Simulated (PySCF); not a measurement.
# CH5CdN (SMILES [CH3][Cd][NH2]): levels of theory compared

We compute a comparison of 6 runs (HF/STO-3G, B2PLYP/3-21G, PBE0/def2-SVP, PBE/def2-TZVP, MP2/def2-TZVP, CCSD(T)/STO-3G) of CH5CdN. Input form: a Python script.

The results are computed with PySCF 2.14.0.

## (1) The molecule

The species is CH5CdN (8 atoms), meant as a singlet with charge 0. As SMILES, `[CH3][Cd][NH2]`. Geometry: relaxed at PBE0-D4/def2-TZVP.

Bond lengths: C1–Cd2 2.095 Å, Cd2–N3 2.018 Å, C1–H4 1.091 Å, C1–H5 1.091 Å, C1–H6 1.091 Å, N3–H7 1.013 Å, N3–H8 1.013 Å. Angles: C1–Cd2–N3 175.5°, Cd2–C1–H4 110.2°, Cd2–C1–H5 110.5°, Cd2–C1–H6 110.3°, Cd2–N3–H7 114.3°, Cd2–N3–H8 114.3°, H4–C1–H5 108.6°, H4–C1–H6 108.5°, H5–C1–H6 108.7°, H7–N3–H8 106.6°.

## (2) Energy and gradient at HF/STO-3G (run 1)

File start.xyz:

```xyz
8

C     -0.898000     1.303900    -0.797800
Cd     0.128100    -0.239800     0.178400
N      0.997300    -1.731300     1.223400
H     -1.789400     0.911100    -1.289700
H     -0.261000     1.769600    -1.550800
H     -1.206000     2.065800    -0.080000
H      1.898400    -1.492800     1.619200
H      1.130400    -2.586500     0.697400
```

File job.py:

```python
from pyscf import gto, scf

molecule = gto.M(
    atom='start.xyz',
    verbose=4,
    max_memory=1860,
    basis='sto-3g',
)

mf = scf.RHF(molecule)
mf.conv_tol = 1e-10
mf.kernel()
if not mf.converged:
    mf = mf.newton().run(mf.mo_coeff, mf.mo_occ)

e_final = mf.e_tot
print(f'total energy: {e_final:.8f} hartree')
grad = mf.nuc_grad_method().kernel()
mf.analyze()
```

Command:

```
OMP_NUM_THREADS=1 python job.py
```

What it wrote:

```text
PySCF version 2.14.0

[... 78 lines left out ...]
One-electron Energy =                -8092.357794137533347
[... 6 lines left out ...]
MO #2   energy= -139.059489162783  occ= 2
[... 4 lines left out ...]
MO #7   energy= -23.2514761135443  occ= 2
[... 4 lines left out ...]
MO #12  energy= -15.3234886820308  occ= 2
[... 4 lines left out ...]
MO #17  energy= -4.01071073282801  occ= 2
[... 4 lines left out ...]
MO #22  energy= -0.837639472336795 occ= 2
[... 4 lines left out ...]
MO #27  energy= -0.42291142528091  occ= 2
[... 4 lines left out ...]
MO #32  energy= -0.282036153462527 occ= 2
[... 4 lines left out ...]
MO #37  energy= 0.700499550998894  occ= 0
[... 4 lines left out ...]
MO #42  energy= 0.838846083200295  occ= 0
[... 14 lines left out ...]
pop of  1 Cd 2pz          2.00000
pop of  1 Cd 3px          1.99997
pop of  1 Cd 3py          1.99996
pop of  1 Cd 3pz          1.99997
pop of  1 Cd 4px          1.99910
pop of  1 Cd 4py          1.99917
pop of  1 Cd 4pz          1.99909
pop of  1 Cd 5px          0.05996
pop of  1 Cd 5py          0.07501
pop of  1 Cd 5pz          0.04413
pop of  1 Cd 3dxy         1.99997
pop of  1 Cd 3dyz         1.99997
pop of  1 Cd 3dz^2        2.00000
pop of  1 Cd 3dxz         1.99999
pop of  1 Cd 3dx2-y2      1.99999
pop of  1 Cd 4dxy         1.90875
pop of  1 Cd 4dyz         1.90020
pop of  1 Cd 4dz^2        1.99281
pop of  1 Cd 4dxz         1.96035
pop of  1 Cd 4dx2-y2      1.97756
pop of  2 N 1s            1.99986
pop of  2 N 2s            1.48343
pop of  2 N 2px           1.37866
pop of  2 N 2py           1.25556
pop of  2 N 2pz           1.56172
pop of  3 H 1s            0.99393
pop of  4 H 1s            0.99438
pop of  5 H 1s            0.99369
pop of  6 H 1s            0.93533
pop of  7 H 1s            0.93535
 ** Mulliken atomic charges  **
charge of    0C =     -0.50655
charge of    1Cd =      1.03845
charge of    2N =     -0.67922
charge of    3H =      0.00607
charge of    4H =      0.00562
charge of    5H =      0.00631
charge of    6H =      0.06467
charge of    7H =      0.06465
Dipole moment(X, Y, Z, Debye):  0.83202,  0.18227, -0.91223
```

Wall time 3.9 s (1 thread of Intel Xeon 6975P-C (Granite Rapids), shared host); peak memory 0.12 GiB.

## (3) A single-point energy at B2PLYP/3-21G (run 2)

File run.py:

```python
from pyscf import gto, dft, mp

mol = gto.M(
    atom=[
    ('C', (-0.898000, 1.303900, -0.797800)),
    ('Cd', (0.128100, -0.239800, 0.178400)),
    ('N', (0.997300, -1.731300, 1.223400)),
    ('H', (-1.789400, 0.911100, -1.289700)),
    ('H', (-0.261000, 1.769600, -1.550800)),
    ('H', (-1.206000, 2.065800, -0.080000)),
    ('H', (1.898400, -1.492800, 1.619200)),
    ('H', (1.130400, -2.586500, 0.697400)),
],
    max_memory=1860,
    verbose=3,
    basis='3-21g',
    charge=0,
)

mf = dft.RKS(mol, xc='0.53*HF + 0.47*B88, 0.73*LYP')
mf.grids.level = 5
mf.conv_tol = 1e-10
mf.kernel()
if not mf.converged:
    mf = mf.newton().run(mf.mo_coeff, mf.mo_occ)

pt = mp.MP2(mf, frozen=16).run()
e_final = mf.e_tot + 0.27 * pt.e_corr
print('PT2 part  %.8f' % (0.27 * pt.e_corr))
print('E(%s) = %.9f' % ('B2PLYP', e_final))
dip = mf.dip_moment()
pop, q = mf.mulliken_pop()
```

Command:

```
OMP_NUM_THREADS=1 python run.py
```

What it wrote:

```text
converged SCF energy = -5536.73814821904
E(RMP2) = -5537.13874516361  E_corr = -0.40059694457096
E(SCS-RMP2) = -5537.13234649382  E_corr = -0.394198274772278
PT2 part  -0.10816118
E(B2PLYP) = -5536.846309394
Dipole moment(X, Y, Z, Debye):  1.01611,  0.14796, -1.02339
 ** Mulliken pop  **
pop of  0 C 1s            1.98693
pop of  0 C 2s            0.35233
pop of  0 C 3s            1.17766
pop of  0 C 2px           0.53676
pop of  0 C 2py           0.53685
pop of  0 C 2pz           0.53689
pop of  0 C 3px           0.58075
pop of  0 C 3py           0.63147
pop of  0 C 3pz           0.57754
pop of  1 Cd 1s           1.99995
pop of  1 Cd 2s           1.99989
pop of  1 Cd 3s           1.99787
pop of  1 Cd 4s           1.99956
pop of  1 Cd 5s           0.85776
pop of  1 Cd 6s           0.06058
pop of  1 Cd 2px          1.99978
pop of  1 Cd 2py          1.99980
pop of  1 Cd 2pz          1.99977
pop of  1 Cd 3px          1.99978
pop of  1 Cd 3py          1.99982
pop of  1 Cd 3pz          1.99977
pop of  1 Cd 4px          1.98600
pop of  1 Cd 4py          1.98889
pop of  1 Cd 4pz          1.98575
pop of  1 Cd 5px          0.16161
pop of  1 Cd 5py          0.19479
pop of  1 Cd 5pz          0.13348
pop of  1 Cd 6px          0.03291
pop of  1 Cd 6py          0.02945
pop of  1 Cd 6pz          0.05552
pop of  1 Cd 3dxy         1.97645
pop of  1 Cd 3dyz         1.97645
pop of  1 Cd 3dz^2        1.97734
pop of  1 Cd 3dxz         1.97703
pop of  1 Cd 3dx2-y2      1.97714
pop of  1 Cd 4dxy         1.37008
pop of  1 Cd 4dyz         1.37103
pop of  1 Cd 4dz^2        1.39170
pop of  1 Cd 4dxz         1.38274
pop of  1 Cd 4dx2-y2      1.38788
pop of  1 Cd 5dxy         0.62212
pop of  1 Cd 5dyz         0.62030
pop of  1 Cd 5dz^2        0.62571
pop of  1 Cd 5dxz         0.62654
pop of  1 Cd 5dx2-y2      0.62485
pop of  2 N 1s            1.98650
pop of  2 N 2s            0.37344
pop of  2 N 3s            1.36095
pop of  2 N 2px           0.60134
pop of  2 N 2py           0.56259
pop of  2 N 2pz           0.63414
pop of  2 N 3px           0.78019
pop of  2 N 3py           0.69071
pop of  2 N 3pz           0.87375
pop of  3 H 1s            0.46423
pop of  3 H 2s            0.32734
pop of  4 H 1s            0.46460
pop of  4 H 2s            0.32773
pop of  5 H 1s            0.46429
pop of  5 H 2s            0.32664
pop of  6 H 1s            0.46021
pop of  6 H 2s            0.26691
pop of  7 H 1s            0.46014
pop of  7 H 2s            0.26702
 ** Mulliken atomic charges  **
charge of    0C =     -0.91719
charge of    1Cd =      0.60989
charge of    2N =     -0.86360
charge of    3H =      0.20843
charge of    4H =      0.20767
charge of    5H =      0.20907
charge of    6H =      0.27288
charge of    7H =      0.27284
```

It took 9 s on 1 thread of Intel Xeon 6975P-C (Granite Rapids), shared host; peak memory 0.36 GiB.

## (4) Energy and gradient at PBE0/def2-SVP (core potential) (run 3)

File job.py:

```python
from pyscf import gto, dft

mol = gto.M(
    atom='''
C     -1.696974     2.464014    -1.507624
Cd     0.242074    -0.453156     0.337127
N      1.884624    -3.271683     2.311891
H     -3.381476     1.721729    -2.437180
H     -0.493219     3.344059    -2.930587
H     -2.279010     3.903796    -0.151178
H      3.587456    -2.820983     3.059845
H      2.136146    -4.887777     1.317895
''',
    unit='bohr',
    ecp={'Cd': 'def2-svp'},
    spin=0,
    verbose=4,
    max_memory=1860,
    basis='def2-svp',
)

myscf = dft.RKS(mol)
myscf.xc = 'pbe0'
myscf.grids.level = 5
myscf.conv_tol = 1e-10
myscf.kernel()
if not myscf.converged:
    myscf = myscf.newton().run(myscf.mo_coeff, myscf.mo_occ)

etot = myscf.e_tot
print('Final energy', etot)
grad = myscf.nuc_grad_method().kernel()
dip = myscf.dip_moment()
pop, q = myscf.mulliken_pop()
```

Command:

```
OMP_NUM_THREADS=1 python job.py
```

What it wrote:

```text
PySCF version 2.14.0

[... 79 lines left out ...]
converged SCF energy = -263.379778295225
Final energy -263.37977829522487
[... 12 lines left out ...]
Dipole moment(X, Y, Z, Debye):  0.66296,  0.28029, -0.88456
[... 54 lines left out ...]
pop of  2 N 3pz           0.65183
pop of  2 N 3dxy          0.00160
pop of  2 N 3dyz          0.00345
pop of  2 N 3dz^2         0.00116
pop of  2 N 3dxz          0.00177
pop of  2 N 3dx2-y2       0.00416
pop of  3 H 1s            0.72751
pop of  3 H 2s            0.18242
pop of  3 H 2px           0.01119
pop of  3 H 2py           0.00774
pop of  3 H 2pz           0.00709
pop of  4 H 1s            0.72790
pop of  4 H 2s            0.18313
pop of  4 H 2px           0.00920
pop of  4 H 2py           0.00731
pop of  4 H 2pz           0.00947
pop of  5 H 1s            0.72749
pop of  5 H 2s            0.18159
pop of  5 H 2px           0.00612
pop of  5 H 2py           0.00984
pop of  5 H 2pz           0.01002
pop of  6 H 1s            0.71557
pop of  6 H 2s            0.12487
pop of  6 H 2px           0.02034
pop of  6 H 2py           0.01218
pop of  6 H 2pz           0.01531
pop of  7 H 1s            0.71551
pop of  7 H 2s            0.12492
pop of  7 H 2px           0.01183
pop of  7 H 2py           0.01963
pop of  7 H 2pz           0.01636
 ** Mulliken atomic charges  **
charge of    0C =     -0.40267
charge of    1Cd =      0.48912
charge of    2N =     -0.50190
charge of    3H =      0.06405
charge of    4H =      0.06300
charge of    5H =      0.06493
charge of    6H =      0.11172
charge of    7H =      0.11175
```

It took 20 s on 1 thread of Intel Xeon 6975P-C (Granite Rapids), shared host; peak memory 0.82 GiB.

Runs 4 to 5 aren't shown in full; the table further down has their settings and results.

## (5) A single-point energy at CCSD(T)/STO-3G (run 6)

File calc.py:

```python
# [CH3][Cd][NH2]
from pyscf import gto, cc

mol = gto.M(
    atom=[
    ('C', (-0.898000, 1.303900, -0.797800)),
    ('Cd', (0.128100, -0.239800, 0.178400)),
    ('N', (0.997300, -1.731300, 1.223400)),
    ('H', (-1.789400, 0.911100, -1.289700)),
    ('H', (-0.261000, 1.769600, -1.550800)),
    ('H', (-1.206000, 2.065800, -0.080000)),
    ('H', (1.898400, -1.492800, 1.619200)),
    ('H', (1.130400, -2.586500, 0.697400)),
],
    charge=0,
    spin=0,
    max_memory=1860,
    basis='sto-3g',
    verbose=3,
)

calc0 = mol.RHF()
calc0.conv_tol = 1e-10
calc0.kernel()
if not calc0.converged:
    calc0 = calc0.newton().run(calc0.mo_coeff, calc0.mo_occ)

mycc = cc.CCSD(calc0, frozen=16)
mycc.kernel()
e_t = mycc.ccsd_t()
e_final = mycc.e_tot + e_t
print('Final energy', e_final)
calc0.analyze()
```

Command:

```
OMP_NUM_THREADS=1 python calc.py
```

What it wrote:

```text
converged SCF energy = -5505.66683999632
E(CCSD) = -5505.833252880384  E_corr = -0.1664128840635639
CCSD(T) correction = -0.00244800349830898
Final energy -5505.835700883882
**** MO energy ****
MO #1   energy= -945.094936976731  occ= 2
MO #2   energy= -139.059489162783  occ= 2
MO #3   energy= -131.263358683727  occ= 2
MO #4   energy= -131.26327228548   occ= 2
MO #5   energy= -131.26118831125   occ= 2
MO #6   energy= -26.2526499179996  occ= 2
MO #7   energy= -23.2514761135443  occ= 2
MO #8   energy= -23.2510996452344  occ= 2
MO #9   energy= -23.2479274391981  occ= 2
MO #10  energy= -15.3276167437583  occ= 2
MO #11  energy= -15.3276134782759  occ= 2
MO #12  energy= -15.3234886820308  occ= 2
MO #13  energy= -15.3231654187812  occ= 2
MO #14  energy= -15.3174375556889  occ= 2
MO #15  energy= -15.1784705599518  occ= 2
MO #16  energy= -10.9373111044379  occ= 2
MO #17  energy= -4.01071073282801  occ= 2
MO #18  energy= -2.81831325319334  occ= 2
MO #19  energy= -2.81730148183114  occ= 2
MO #20  energy= -2.81300832167811  occ= 2
MO #21  energy= -0.979176599481282 occ= 2
MO #22  energy= -0.837639472336795 occ= 2
MO #23  energy= -0.515345399755791 occ= 2
MO #24  energy= -0.483765827300684 occ= 2
MO #25  energy= -0.481105337156988 occ= 2
MO #26  energy= -0.452095503528369 occ= 2
MO #27  energy= -0.42291142528091  occ= 2
MO #28  energy= -0.422847956707794 occ= 2
MO #29  energy= -0.413164733349083 occ= 2
MO #30  energy= -0.401277342874135 occ= 2
MO #31  energy= -0.326627610058869 occ= 2
MO #32  energy= -0.282036153462527 occ= 2
MO #33  energy= -0.245180785937672 occ= 2
MO #34  energy= 0.327613937180119  occ= 0
MO #35  energy= 0.33692407757272   occ= 0
MO #36  energy= 0.386441499758212  occ= 0
MO #37  energy= 0.700499550998894  occ= 0
MO #38  energy= 0.767116921163424  occ= 0
MO #39  energy= 0.768755144007501  occ= 0
MO #40  energy= 0.785153411061013  occ= 0
MO #41  energy= 0.804820134944479  occ= 0
MO #42  energy= 0.838846083200295  occ= 0
 ** Mulliken atomic charges  **
charge of    0C =     -0.50655
charge of    1Cd =      1.03845
charge of    2N =     -0.67922
charge of    3H =      0.00607
charge of    4H =      0.00562
charge of    5H =      0.00631
charge of    6H =      0.06467
charge of    7H =      0.06465
Dipole moment(X, Y, Z, Debye):  0.83202,  0.18227, -0.91223
```

Wall time 1 s (1 thread of Intel Xeon 6975P-C (Granite Rapids), shared host); peak memory 0.12 GiB.

## (6) Overview of the runs

```csv
run,level,task,frozen core orbitals,energy (Eh),dipole moment (D) of the reference,HOMO energy (eV),LUMO energy (eV),wall time
1,HF/STO-3G,gradient,–,-5505.666840,1.25,-6.67,8.91,3.9 s
2,B2PLYP/3-21G,energy,16,-5536.846309,1.45,-6.92,0.57,9 s
3,PBE0/def2-SVP (core potential),gradient,–,-263.379778,1.14,-6.22,0.01,20 s
4,PBE/def2-TZVP (core potential),gradient,–,-263.536040,1.13,-5.16,-0.94,35 s
5,MP2/def2-TZVP (core potential),gradient,2,-263.019363,1.40,-9.58,2.12,33 s
6,CCSD(T)/STO-3G,energy,16,-5505.835701,1.25,-6.67,8.91,1 s
```

## (7) Results

| quantity | value |
| --- | --- |
| run 6: total energy | -5505.83570 Eh |
| run 6: dipole moment (Hartree–Fock density) | 1.25 D |
| run 6: HOMO energy (Hartree–Fock orbitals) | -6.67 eV |
| run 6: LUMO energy (Hartree–Fock orbitals) | 8.91 eV |
| run 6: HOMO–LUMO gap (Hartree–Fock orbitals) | 15.59 eV |
| run 6: correlation energy (16 core orbitals frozen) | -168.9 mEh |
| run 6: (T) correction | -2.45 mEh |
| run 6: T1 diagnostic | 0.012 |

Over runs 1, 2, 3, 4 the dipole moment (its size) runs from 1.13 D (PBE/def2-TZVP) to 1.45 D (B2PLYP/3-21G). The two ends differ in method and basis and core potential. A double hybrid's value is that of its SCF part. Over runs 1, 2, 3, 4 the HOMO–LUMO gap runs from 4.21 eV (PBE/def2-TZVP) to 15.59 eV (HF/STO-3G). Totals of different functionals can't be ranked against each other. Some runs of one species differ in core potentials or relativity; totals across that change don't compare. In runs 1, 6 the basis is minimal, so the values are rough. In runs 1, 2, 6 relativity is left out where basis or elements ask for it. All runs together took 1.7 min, the longest 35 s.
